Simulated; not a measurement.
**HfZrGe4: a trial structure relaxed**

Aim: relax a trial structure of HfZrGe4 and see where it ends.

Method: DFT PBE, scalar-relativistic, plane waves, PAW.

### 1 Starting point

It takes space group F-43m (No. 216, cubic). Conventional cell: a = 7.552 Å, b = 7.552 Å, c = 7.552 Å, α = 90.00°, β = 90.00°, γ = 90.00°. Zr (site symmetry -43m) has 12 Ge at 3.13 Å and 4 Hf at 3.27 Å in its first shell of neighbours. Hf (site symmetry -43m) has 12 Ge at 3.13 Å and 4 Zr at 3.27 Å in its first shell of neighbours. Ge (site symmetry 3m) is surrounded by 6 Ge at 2.65 to 2.69 Å and 3 Hf at 3.13 Å and 3 Zr at 3.13 Å.

As a file:

```
CELL_PARAMETERS angstrom
0.00000 3.77577 3.77577
3.77577 0.00000 3.77577
3.77577 3.77577 0.00000
ATOMIC_POSITIONS crystal
Zr 0.75000 0.75000 0.75000
Hf 0.00000 0.00000 0.00000
Ge 0.87731 0.37423 0.37423
Ge 0.37423 0.37423 0.37423
Ge 0.37423 0.87731 0.37423
Ge 0.37423 0.37423 0.87731
```

Recipe of the guess: species swapped into a database cell of HoCdCu4 (F-43m, No. 216), with Zr on the Ho sites, Hf on the Cd sites and Ge on the Cu sites. Lengths come from tabulated atomic sizes and are only a guess.

### 2 A first look at the guess

The input, input.yaml:

```yaml
crystal:
  lattice:
    - [0.0, 3.77576969, 3.77576969]
    - [3.77576969, 0.0, 3.77576969]
    - [3.77576969, 3.77576969, 0.0]
  atoms:
    - { symbol: Zr, position: [0.75, 0.75, 0.75] }
    - { symbol: Hf, position: [0.0, 0.0, 0.0] }
    - { symbol: Ge, position: [0.87731001, 0.37423, 0.37423] }
    - { symbol: Ge, position: [0.37423, 0.37423, 0.37423] }
    - { symbol: Ge, position: [0.37423, 0.87731001, 0.37423] }
    - { symbol: Ge, position: [0.37423, 0.37423, 0.87731001] }
basis:
  ecutwfc: 420
kpoints:
  mp_grid: { grid: [4, 4, 4] }
hamiltonian:
  xc: pbe
scf:
  occupations: { method: gaussian, width: 0.1 }
  lower_state_search: "off"
output:
  forces: true
  stress: true
  eigenvalues: true
```

The run is started by

```console
$ dft run input.yaml --threads 1 --pin off --max-ram 2560MiB --backend cpu --events-out ev --progress --plain --runs-dir out
```

Standard output, cut to the lines that bear on the results:

```text
[...]
SCF converged after 8 iterations
Free energy (F): -37084.580463 eV
[...]
E sigma→0 (E₀):  -37084.559822 eV
Entropy (-TS):   -0.041282 eV (-6.880 meV/atom)
Fermi energy:    15.676715 eV
[...]
--- Forces (eV/Å), atoms counted from 1 ---
  atom   1  Zr    -0.00000000     0.00000000     0.00000000
  atom   2  Hf    -0.00000000     0.00000000     0.00000000
  atom   3  Ge     0.06421314    -0.06421314    -0.06421314
  atom   4  Ge     0.06421314     0.06421314     0.06421314
  atom   5  Ge    -0.06421314     0.06421314    -0.06421314
  atom   6  Ge    -0.06421314    -0.06421314     0.06421314
[...]
--- Stress (GPa, compression-positive) ---
        4.377844       0.000000       0.000000
        0.000000       4.377844      -0.000000
        0.000000      -0.000000       4.377844
  P = ⅓ Tr σ = 4.3778 GPa (43.778 kbar)
--- Band table (eV; the first three rows and the last of 8) ---
[...]
```

It took 11 s on 1 thread of Intel Xeon at 2.50GHz (Skylake/Cascade Lake), shared host; peak memory 0.4 GiB.

Read-out: pressure 4.4 GPa, largest force 0.11 eV/Å, gap on this mesh none (metal). A guess like this is first relaxed loosely on the coarse mesh.

### 3 Coarse relaxation

input.yaml: that of step 2 with these lines changed.

```diff
@@ -25 +25,6 @@
   eigenvalues: true
+relax:
+  adjacent_minimum: "off"
+  f_tol: 0.04
+  max_steps: 70
+  cell: { stress_tol: 0.4 }
```

The run is started by

```console
$ dft run input.yaml --threads 1 --pin off --max-ram 2560MiB --backend cpu --events-out ev --progress --plain --runs-dir out
```

Standard output:

```text
Warning: RAYON_NUM_THREADS=1 ignored (pool sized by the plan → 1); use --threads N
Engine: dft, x86_64-unknown-linux-gnu
Pseudopotentials: kind: paw
Pseudopotential: Zr, paw, valence charge 12, recommended cutoff 420 eV (normal), Zr.paw
Pseudopotential: Hf, paw, valence charge 26, recommended cutoff 420 eV (normal), Hf.paw
Pseudopotential: Ge, paw, valence charge 14, recommended cutoff 420 eV (normal), Ge.paw
Functional definition: PBE
  parameter kappa = 0.804
  parameter beta = 0.06672455060314922
  exchange = pbe_x(kappa = kappa, mu = beta*pi^2/3)
  correlation = pbe_c(beta = beta)
Crystal: 6 atoms, lattice volume = 107.658 Å³
Basis set: ecut = 420 eV, 2085 PW (Γ), exchange–correlation on 72×72×72 points (8 copies of the dense FFT grid, shifted against one another)
Bands: 57, of which v1, the nominal top of the filled ones, is band 47 counted from 1 (46 counted from 0)
Symmetry: 24 space group operations
Space group: F-43m (ITA 216), of the structure as read, at distance tolerance 4.8e-5 Å
k-points: 8 of 64 (time reversal used)
Non-local potential: Zr, projectors of the file, l = 0: 3, l = 1: 2, l = 2: 2, l = 3: 2
Non-local potential: Hf, projectors of the file, l = 0: 3, l = 1: 2, l = 2: 2, l = 3: 3
Non-local potential: Ge, projectors of the file, l = 0: 2, l = 1: 2, l = 2: 3, l = 3: 1
PAW form: soft (Blöchl's): semilocal exchange-correlation on the pseudo side does not see the compensation charge
PAW one-centre angular grid: Zr, 590 points (default); XC on 64 Gauss nodes
PAW one-centre angular grid: Hf, 590 points (default); XC on 64 Gauss nodes
PAW one-centre angular grid: Ge, 590 points (default); XC on 64 Gauss nodes
Initial density: superposition of atomic densities (neutral atoms: chi_scale 0, normalization atom), corrected by the library's trained network
Initial wavefunctions: pseudopotential atomic-orbital guess
Functional: x = pbe(κ = 0.804, μ = 0.2195149727645171), c = pbe(β = 0.06672455060314922)
SCF iter   1: F=—  HF=-37084.609943 eV  |F-HF|=—  |Δ(HF+E_count)|=         —  Δρ=7.89e-3  dr2=1.86e-1  ethr=1.77e-3  ⟨swp⟩=5.5  Hψ=1416  notcnv=0
preconditioner: auto → Kerker (q_TF=auto, 2.667 Å⁻¹)  [metal: Δε(μ)=0.091 eV  Ē_g=20.555 eV  σ=0.100 eV  W_gap=0.47  n_scr=26 (ndim 8)  ℏωp=34.0 eV  f_vac=0.000  D(μ)=7.42/eV (n_scr^D=64)]
SCF iter   2: F=—  HF=-37084.585345 eV  |F-HF|=—  |Δ(HF+E_count)|=   2.46e-2  Δρ=3.41e-3  dr2=2.71e-2  ethr=1.98e-4  ⟨swp⟩=1.0  Hψ=528  notcnv=0
SCF iter   3: F=—  HF=-37084.581277 eV  |F-HF|=—  |Δ(HF+E_count)|=   4.07e-3  Δρ=1.34e-3  dr2=2.43e-3  ethr=2.89e-5  ⟨swp⟩=2.0  Hψ=571  notcnv=0
SCF iter   4: F=—  HF=-37084.580575 eV  |F-HF|=—  |Δ(HF+E_count)|=   7.02e-4  Δρ=7.19e-4  dr2=6.01e-4  ethr=2.58e-6  ⟨swp⟩=2.0  Hψ=804  notcnv=0
SCF iter   5: F=—  HF=-37084.580478 eV  |F-HF|=—  |Δ(HF+E_count)|=   9.70e-5  Δρ=2.29e-4  dr2=5.93e-5  ethr=6.39e-7  ⟨swp⟩=2.0  Hψ=556  notcnv=0
SCF iter   6: F=—  HF=-37084.580464 eV  |F-HF|=—  |Δ(HF+E_count)|=   1.40e-5  Δρ=7.15e-5  dr2=5.36e-6  ethr=6.31e-8  ⟨swp⟩=2.0  Hψ=761  notcnv=0
SCF iter   7: F=—  HF=-37084.580462 eV  |F-HF|=—  |Δ(HF+E_count)|=   2.14e-6  Δρ=3.15e-5  dr2=8.10e-7  ethr=5.71e-9  ⟨swp⟩=2.0  Hψ=803  notcnv=0
SCF iter   8: F=-37084.580463 eV  HF=-37084.580463 eV  |F-HF|=6.81e-8  |Δ(HF+E_count)|=   5.85e-7  Δρ=7.11e-6  dr2=5.26e-8  ethr=1.06e-10  ⟨swp⟩=6.4  Hψ=1970  notcnv=0
SCF 1 converged in 8 iterations: F = -37084.580463 eV  dr2 = 5.26e-8
relax step   1: F+E_penalty+E_count = -37084.58046259 eV  Δ(F+E_penalty+E_count) = +0.000e0 eV  max|allowed force component| = 6.421e-2 eV/Å  Δτ_max = 0.0000 Å  P = +4.378 GPa  Ω = 107.658 Å³  (8 SCF iters, dr2 threshold 1.00e-7 eV, accepted)
Crystal: 6 atoms, lattice volume = 114.539 Å³
Basis set: ecut = 420 eV, 2229 PW (Γ), exchange–correlation on 72×72×72 points (8 copies of the dense FFT grid, shifted against one another)
Initial density: handed on by an earlier stage of this run
Initial wavefunctions: those handed on with the density
iter 1 solved again at ethr=2.54e-4 eV; its pass at ethr=3.10e-3 eV (dr2=2.39e-1 eV) is discarded
SCF iter   1: F=—  HF=-37084.689608 eV  |F-HF|=—  |Δ(HF+E_count)|=         —  Δρ=7.71e-3  dr2=2.38e-1  ethr=2.54e-4  ⟨swp⟩=1.0  Hψ=2018  notcnv=0
preconditioner: auto → Kerker (q_TF=auto, 2.640 Å⁻¹)  [metal: Δε(μ)=0.083 eV  Ē_g=20.399 eV  σ=0.100 eV  W_gap=0.42  n_scr=26 (ndim 8)  ℏωp=32.9 eV  f_vac=0.000  D(μ)=6.62/eV (n_scr^D=58)]
SCF iter   2: F=—  HF=-37084.654485 eV  |F-HF|=—  |Δ(HF+E_count)|=   3.51e-2  Δρ=3.23e-3  dr2=3.43e-2  ethr=2.54e-4  ⟨swp⟩=1.9  Hψ=480  notcnv=0
SCF iter   3: F=—  HF=-37084.648719 eV  |F-HF|=—  |Δ(HF+E_count)|=   5.77e-3  Δρ=1.04e-3  dr2=1.92e-3  ethr=3.65e-5  ⟨swp⟩=2.4  Hψ=714  notcnv=0
SCF iter   4: F=—  HF=-37084.647625 eV  |F-HF|=—  |Δ(HF+E_count)|=   1.09e-3  Δρ=5.21e-4  dr2=3.53e-4  ethr=2.04e-6  ⟨swp⟩=2.0  Hψ=832  notcnv=0
SCF iter   5: F=—  HF=-37084.647665 eV  |F-HF|=—  |Δ(HF+E_count)|=   4.02e-5  Δρ=1.65e-4  dr2=3.29e-5  ethr=3.76e-7  ⟨swp⟩=2.0  Hψ=833  notcnv=0
SCF iter   6: F=—  HF=-37084.647636 eV  |F-HF|=—  |Δ(HF+E_count)|=   2.90e-5  Δρ=6.90e-5  dr2=5.01e-6  ethr=3.50e-8  ⟨swp⟩=2.0  Hψ=833  notcnv=0
SCF iter   7: F=—  HF=-37084.647635 eV  |F-HF|=—  |Δ(HF+E_count)|=   1.34e-6  Δρ=2.55e-5  dr2=6.11e-7  ethr=5.33e-9  ⟨swp⟩=2.0  Hψ=833  notcnv=0
SCF iter   8: F=-37084.647635 eV  HF=-37084.647635 eV  |F-HF|=9.24e-8  |Δ(HF+E_count)|=   3.68e-7  Δρ=7.44e-6  dr2=6.14e-8  ethr=6.38e-10  ⟨swp⟩=4.8  Hψ=1756  notcnv=0
SCF 2 converged in 8 iterations: F = -37084.647635 eV  dr2 = 6.14e-8
relax step   2: F+E_penalty+E_count = -37084.64763502 eV  Δ(F+E_penalty+E_count) = -6.717e-2 eV  max|allowed force component| = 7.632e-3 eV/Å  Δτ_max = 0.0027 Å  P = -1.101 GPa  Ω = 114.539 Å³  energy of the carried Pulay correction = -1.492e-3 eV  (8 SCF iters, dr2 threshold 6.00e-7 eV, accepted)
Crystal: 6 atoms, lattice volume = 113.083 Å³
iter 1 solved again at ethr=8.66e-6 eV; its pass at ethr=3.10e-3 eV (dr2=8.14e-3 eV) is discarded
SCF iter   1: F=—  HF=-37084.654246 eV  |F-HF|=—  |Δ(HF+E_count)|=         —  Δρ=1.39e-3  dr2=7.82e-3  ethr=8.66e-6  ⟨swp⟩=2.0  Hψ=1830  notcnv=0
preconditioner: auto → Kerker (q_TF=auto, 2.646 Å⁻¹)  [metal: Δε(μ)=0.083 eV  Ē_g=20.380 eV  σ=0.100 eV  W_gap=0.39  n_scr=26 (ndim 8)  ℏωp=33.1 eV  f_vac=0.000  D(μ)=7.65/eV (n_scr^D=64)]
SCF iter   2: F=—  HF=-37084.653130 eV  |F-HF|=—  |Δ(HF+E_count)|=   1.12e-3  Δρ=5.30e-4  dr2=9.75e-4  ethr=8.32e-6  ⟨swp⟩=1.8  Hψ=477  notcnv=0
SCF iter   3: F=—  HF=-37084.652971 eV  |F-HF|=—  |Δ(HF+E_count)|=   1.59e-4  Δρ=1.70e-4  dr2=5.94e-5  ethr=1.04e-6  ⟨swp⟩=2.0  Hψ=606  notcnv=0
SCF iter   4: F=—  HF=-37084.652982 eV  |F-HF|=—  |Δ(HF+E_count)|=   1.12e-5  Δρ=9.46e-5  dr2=1.20e-5  ethr=6.31e-8  ⟨swp⟩=2.0  Hψ=833  notcnv=0
SCF iter   5: F=—  HF=-37084.652981 eV  |F-HF|=—  |Δ(HF+E_count)|=   1.20e-6  Δρ=3.52e-5  dr2=1.34e-6  ethr=1.28e-8  ⟨swp⟩=2.0  Hψ=832  notcnv=0
SCF iter   6: F=-37084.652980 eV  HF=-37084.652980 eV  |F-HF|=1.63e-7  |Δ(HF+E_count)|=   7.89e-7  Δρ=1.00e-5  dr2=1.23e-7  ethr=6.38e-10  ⟨swp⟩=5.1  Hψ=1890  notcnv=0
SCF 3 converged in 6 iterations: F = -37084.652980 eV  dr2 = 1.23e-7
relax step   3: F+E_penalty+E_count = -37084.65298016 eV  Δ(F+E_penalty+E_count) = -5.345e-3 eV  max|allowed force component| = 6.301e-3 eV/Å  Δτ_max = 0.0006 Å  P = +0.004 GPa  Ω = 113.083 Å³  energy of the carried Pulay correction = -1.184e-3 eV  (6 SCF iters, dr2 threshold 6.00e-7 eV, accepted)
Basis set: ecut = 420 eV, 2229 PW (Γ), exchange–correlation on 80×80×80 points (8 copies of the dense FFT grid, shifted against one another)
Initial wavefunctions: pseudopotential atomic-orbital guess (no wavefunctions were taken with the density)
iter 1 solved again at ethr=5.33e-8 eV; its pass at ethr=3.10e-3 eV (dr2=5.01e-5 eV) is discarded
SCF iter   1: F=—  HF=-37084.648898 eV  |F-HF|=—  |Δ(HF+E_count)|=         —  Δρ=1.20e-3  dr2=3.40e-5  ethr=5.33e-8  ⟨swp⟩=3.0  Hψ=2428  notcnv=0
preconditioner: auto → Kerker (q_TF=auto, 2.646 Å⁻¹)  [metal: Δε(μ)=0.024 eV  Ē_g=20.329 eV  σ=0.100 eV  W_gap=0.13  n_scr=26 (ndim 8)  ℏωp=33.1 eV  f_vac=0.000  D(μ)=7.54/eV (n_scr^D=64)]
SCF iter   2: F=—  HF=-37084.652790 eV  |F-HF|=—  |Δ(HF+E_count)|=   3.89e-3  Δρ=6.09e-4  dr2=9.29e-6  ethr=3.62e-8  ⟨swp⟩=2.0  Hψ=512  notcnv=0
SCF iter   3: F=—  HF=-37084.654106 eV  |F-HF|=—  |Δ(HF+E_count)|=   1.32e-3  Δρ=7.86e-5  dr2=8.08e-7  ethr=9.89e-9  ⟨swp⟩=2.0  Hψ=697  notcnv=0
SCF iter   4: F=—  HF=-37084.654118 eV  |F-HF|=—  |Δ(HF+E_count)|=   1.21e-5  Δρ=4.10e-6  dr2=9.75e-9  ethr=8.60e-10  ⟨swp⟩=2.5  Hψ=843  notcnv=0
SCF iter   5: F=-37084.654118 eV  HF=-37084.654118 eV  |F-HF|=1.11e-9  |Δ(HF+E_count)|=   2.50e-9  Δρ=2.18e-6  dr2=3.26e-9  ethr=4.09e-12  ⟨swp⟩=4.2  Hψ=1557  notcnv=0
SCF 4 converged in 5 iterations: F = -37084.654118 eV  dr2 = 3.26e-9
relax step   4: F+E_penalty+E_count = -37084.65411848 eV  Δ(F+E_penalty+E_count) = -1.138e-3 eV  max|allowed force component| = 6.206e-3 eV/Å  Δτ_max = 0.0000 Å  P = +0.007 GPa  Ω = 113.083 Å³  stress off target by 6.85e-3 GPa  SCF on the basis re-selected at this cell (its energy is not comparable with the rows above)  (5 SCF iters)
basis re-selected at this cell: Δ(F+E_penalty+E_count) = -1.138e-3 eV, ΔP = +0.003 GPa vs the last step (what re-selecting the basis moved, of the pressure what is left beyond the Pulay correction that the steps carried, after the strain that the cell walked since its last selection, with what the two solves' SCF thresholds leave and, on support functions, any second-order correction that the steps lacked; it is no measure of the basis error at this ecutwfc). The dense FFT grid was sized anew with the basis: this SCF ran on 40×40×40 points, the steps before it on 36×36×36, so part of this shift can come from that change (see relax.cell in the input reference). This SCF's stress stands 6.85e-3 GPa from its target on what of the cell is left free (relax.cell.stress_tol is 4.00e-1 GPa) and its largest allowed force component is 6.21e-3 eV/Å (relax.f_tol is 4.00e-2 eV/Å): within both
SCF converged after 5 iterations
Free energy (F): -37084.654118 eV
Harris-Foulkes:  -37084.654118 eV  (|F-HF|=1.11e-9)
Internal energy: -37084.616440 eV  (E = F + TS)
E sigma→0 (E₀):  -37084.635279 eV
Entropy (-TS):   -0.037678 eV (-6.280 meV/atom)
Fermi energy:    14.781799 eV
--- Per-component energies (eV) ---
  E_band       = -469.163310
  E_kinetic    = 1200.033880
  E_local      = -14620.035698  (includes V_loc(G=0)·N_el)
  E_nonlocal   = 503.321577
  E_hartree    = 6528.339891
  E_xc         = -765.322283
  E_vxc        = -717.345300  (∫ρ·V_xc dr)
  E_paw        = -17952.157838  (= ΣΔE_a)
  E_vpaw       = 108.182045  (= ΣTr[D̂ρ^β])
  E_aug_tail   = 0.001265  (compensation charges beyond the density's cutoff)
  E_ewald      = -11978.797235
  E_smearing   = -0.037678  (= −TS)
  E_closure    = -0.000000  (closes the sum)
  Σ components = -37084.654118   (vs F -37084.654118, Δ=0.00e0)
--- Forces (eV/Å), atoms counted from 1 ---
  atom   1  Zr    -0.00000000     0.00000000     0.00000000
  atom   2  Hf    -0.00000000     0.00000000     0.00000000
  atom   3  Ge     0.00620650    -0.00620650    -0.00620650
  atom   4  Ge     0.00620650     0.00620650     0.00620650
  atom   5  Ge    -0.00620650     0.00620650    -0.00620650
  atom   6  Ge    -0.00620650    -0.00620650     0.00620650
  max |Σ_I F_I| component: 1.34e-16 eV/Å
--- Stress (GPa, compression-positive) ---
        0.006853       0.000000       0.000000
        0.000000       0.006853      -0.000000
        0.000000      -0.000000       0.006853
  P = ⅓ Tr σ = 0.0069 GPa (0.069 kbar)
--- Band table (eV; the first three rows and the last of 8) ---
  k-point 0: bands = ["-48.0084", "-34.6459", "-16.6327", "-16.6327", "-16.6327", "-12.6752", "-12.6752", "-12.6752", "-10.1500", "-10.0607", "-10.0607", "-10.0607", "-10.0437", "-10.0437", "-9.9041", "-9.9041", "-9.9041", "-9.8867", "-9.8867", "-9.8867", "-9.8604", "-9.8604", "-9.8604", "-9.8499", "-9.8499", "-9.7912", "-9.7912", "-9.7912", "1.6200", "1.9962", "1.9962", "1.9962", "2.0079", "2.0079", "2.0079", "2.0256", "8.1443", "8.1443", "8.1443", "8.2836", "10.2238", "10.2238", "10.2238", "10.9326", "10.9326", "13.6508", "15.3218", "15.3218", "15.3218", "17.2249", "17.2249", "18.3038", "18.3038", "18.3038", "18.8490", "18.8490", "18.8490"]
  k-point 1: bands = ["-48.0084", "-34.6459", "-16.6333", "-16.6331", "-16.6331", "-12.6770", "-12.6747", "-12.6747", "-10.1267", "-10.0514", "-10.0508", "-10.0508", "-10.0186", "-10.0186", "-9.9201", "-9.9041", "-9.8978", "-9.8978", "-9.8916", "-9.8916", "-9.8703", "-9.8703", "-9.8605", "-9.8520", "-9.8520", "-9.8178", "-9.8178", "-9.7912", "1.9786", "1.9967", "1.9967", "1.9970", "2.0073", "2.0073", "2.0080", "2.0799", "5.8209", "7.7286", "7.7286", "9.1410", "10.6542", "10.6542", "11.6821", "11.7773", "11.7773", "14.3883", "15.0654", "15.0654", "15.3612", "16.5082", "16.5082", "17.1072", "17.3358", "17.3358", "18.8710", "18.8710", "19.3109"]
  k-point 2: bands = ["-48.0084", "-34.6459", "-16.6340", "-16.6334", "-16.6334", "-12.6784", "-12.6741", "-12.6741", "-10.1046", "-10.0471", "-10.0471", "-10.0168", "-9.9739", "-9.9500", "-9.9500", "-9.9383", "-9.9383", "-9.9080", "-9.8890", "-9.8890", "-9.8708", "-9.8708", "-9.8607", "-9.8598", "-9.8598", "-9.8462", "-9.8462", "-9.7912", "1.9944", "1.9973", "1.9973", "2.0067", "2.0067", "2.0080", "2.0172", "2.7625", "4.3969", "7.4449", "7.4449", "8.9826", "10.9974", "10.9974", "13.0394", "13.0394", "13.2479", "14.3499", "14.3499", "15.1481", "15.5102", "15.9556", "15.9556", "16.4613", "17.2537", "17.2537", "17.8160", "17.8160", "17.9364"]
  k-point 7: bands = ["-48.0084", "-34.6459", "-16.6352", "-16.6345", "-16.6319", "-12.6784", "-12.6748", "-12.6735", "-10.0484", "-10.0423", "-10.0317", "-10.0310", "-9.9680", "-9.9648", "-9.9551", "-9.9483", "-9.9045", "-9.9035", "-9.8964", "-9.8952", "-9.8791", "-9.8789", "-9.8637", "-9.8613", "-9.8585", "-9.8571", "-9.8372", "-9.8366", "1.9964", "1.9965", "1.9972", "2.0066", "2.0069", "2.0071", "2.0189", "3.5716", "3.7055", "6.7220", "6.8134", "10.8373", "11.1618", "11.3355", "11.4288", "13.6638", "13.7061", "14.5715", "14.6251", "14.6908", "14.7087", "15.6878", "15.7658", "17.3535", "17.4739", "17.4895", "17.5481", "18.2228", "18.5195"]
--- Relaxed structure (3 steps of the walk, 3 accepted, 1 SCFs on fresh bases) ---
  F+E_penalty+E_count = -37084.65411848 eV   max|allowed force component| = 6.206e-3 eV/Å   (the final SCF, on the basis selected at the relaxed cell)
  cell:  # Å, volume = 113.0829 Å³
    - [1.2993198683883753e-33, 3.838153587755314, 3.838153587755314]
    - [3.838153587755314, -3.311991821382133e-33, 3.838153587755314]
    - [3.838153587755314, 3.838153587755314, -1.1974124277304638e-33]
  atoms:
    - { symbol: Zr, position: [0.75, 0.75, 0.75] }
    - { symbol: Hf, position: [-1.623621750476632e-17, -1.6166823567495388e-17, -1.6183573828215965e-17] }
    - { symbol: Ge, position: [0.8765516090132419, 0.37448279699558595, 0.37448279699558595] }
    - { symbol: Ge, position: [0.37448279699558595, 0.37448279699558595, 0.37448279699558595] }
    - { symbol: Ge, position: [0.37448279699558595, 0.8765516090132419, 0.37448279699558595] }
    - { symbol: Ge, position: [0.37448279699558595, 0.37448279699558595, 0.8765516090132419] }
```

Run time: 47 s. Hardware: 1 thread of Intel Xeon at 2.50GHz (Skylake/Cascade Lake), shared host; peak memory 0.43 GiB.

Relaxation path:

```
step  E - E(step 1) (eV/cell)  largest force component (eV/Å)  pressure (GPa)  volume (Å³)
   1                   0.0000                          0.0642            4.38       107.66
   2                  -0.0672                          0.0076           -1.10       114.54
   3                  -0.0725                          0.0063            0.00       113.08
   4                  -0.0737                          0.0062            0.01       113.08
```

Step 1 is the start. Step 4 repeats the geometry before it on a plane-wave basis chosen anew for that cell, so its energy need not be comparable with the rows above.

Lengths and angles in the start's conventional setting:

|  | before | after | change |
| --- | --- | --- | --- |
| a (Å) | 7.552 | 7.676 | +1.7 % |
| b (Å) | 7.552 | 7.676 | +1.7 % |
| c (Å) | 7.552 | 7.676 | +1.7 % |
| volume (Å³/atom) | 17.94 | 18.85 | +5.0 % |
| shortest distance (Å) | 2.653 | 2.703 | +1.9 % |
| space group (0.01 Å) | F-43m | F-43m | same |

Forces and stress were held to the start's 24 operations: a distortion of lower symmetry was not tested.

### 4 Spin check on a coarse mesh

The input, input.yaml:

```yaml
crystal:
  lattice:
    - [0.0, 3.8381535878, 3.8381535878]
    - [3.8381535878, 0.0, 3.8381535878]
    - [3.8381535878, 3.8381535878, 0.0]
  atoms:
    - { symbol: Zr, position: [0.25, 0.25, 0.25], spin: 1.0 }
    - { symbol: Hf, position: [0.0, 0.0, 0.0] }
    - { symbol: Ge, position: [0.625517203, 0.625517203, 0.123448391] }
    - { symbol: Ge, position: [0.625517203, 0.123448391, 0.625517203] }
    - { symbol: Ge, position: [0.123448391, 0.625517203, 0.625517203] }
    - { symbol: Ge, position: [0.625517203, 0.625517203, 0.625517203] }
basis:
  ecutwfc: 420
kpoints:
  mp_grid: { grid: [4, 4, 4] }
hamiltonian:
  xc: pbe
scf:
  occupations: { method: gaussian, width: 0.1 }
  lower_state_search: "off"
output:
  forces: true
  stress: true
  eigenvalues: true
  populations: true
magnetization:
  spin_polarized: true
```

The run is started by

```console
$ dft run input.yaml --threads 1 --pin off --max-ram 2560MiB --backend cpu --events-out ev --progress --plain --runs-dir out
```

Standard output, cut to the lines that bear on the results:

```text
[...]
SCF converged after 18 iterations
Magnetization: -0.0000 μB (47.0000 up, 47.0000 down)
Absolute magnetization: 0.0000 μB (∫|ρ↑−ρ↓|, with the PAW one-centre terms)
Spin contamination: 0.0000 ħ² per cell (⟨S²⟩ above its minimum at these occupations)
[...]
        0.000000       0.006847      -0.000000
        0.000000      -0.000000       0.006847
  P = ⅓ Tr σ = 0.0068 GPa (0.068 kbar)
--- Band table (eV; the first three rows and the last of 16) ---
[...]
--- Löwdin populations: 6 sites ---
  site symbol       q [e]    m [muB]
     0     Zr     11.5753    -0.0000
     1     Hf     25.6136    -0.0000
     2     Ge     14.1304    -0.0000
     3     Ge     14.1304    -0.0000
     4     Ge     14.1304    -0.0000
     5     Ge     14.1304    -0.0000
  spilling = 0.003078 (of n_electrons = 94.000000)
```

Run time: 41 s. Hardware: 1 thread of Intel Xeon at 2.50GHz (Skylake/Cascade Lake), shared host; peak memory 0.45 GiB.

Site by site:

| atom | Löwdin electrons |
| --- | --- |
| Zr1 | 11.58 |
| Hf2 | 25.61 |
| Ge3 | 14.13 |
| Ge4 | 14.13 |
| Ge5 | 14.13 |
| Ge6 | 14.13 |

The Löwdin counts miss 0.29 of the 94 electrons, which the atomic orbitals do not span, so they are no charges.

The same cell is solved with trial moments on Zr. The largest site moment that stays is 0.00 μB and the cell's total 0.00 μB. The workflow keeps spin only above 0.25 μB on a site, so the next run goes without spin.

(Part 1 of 2 ends here.)
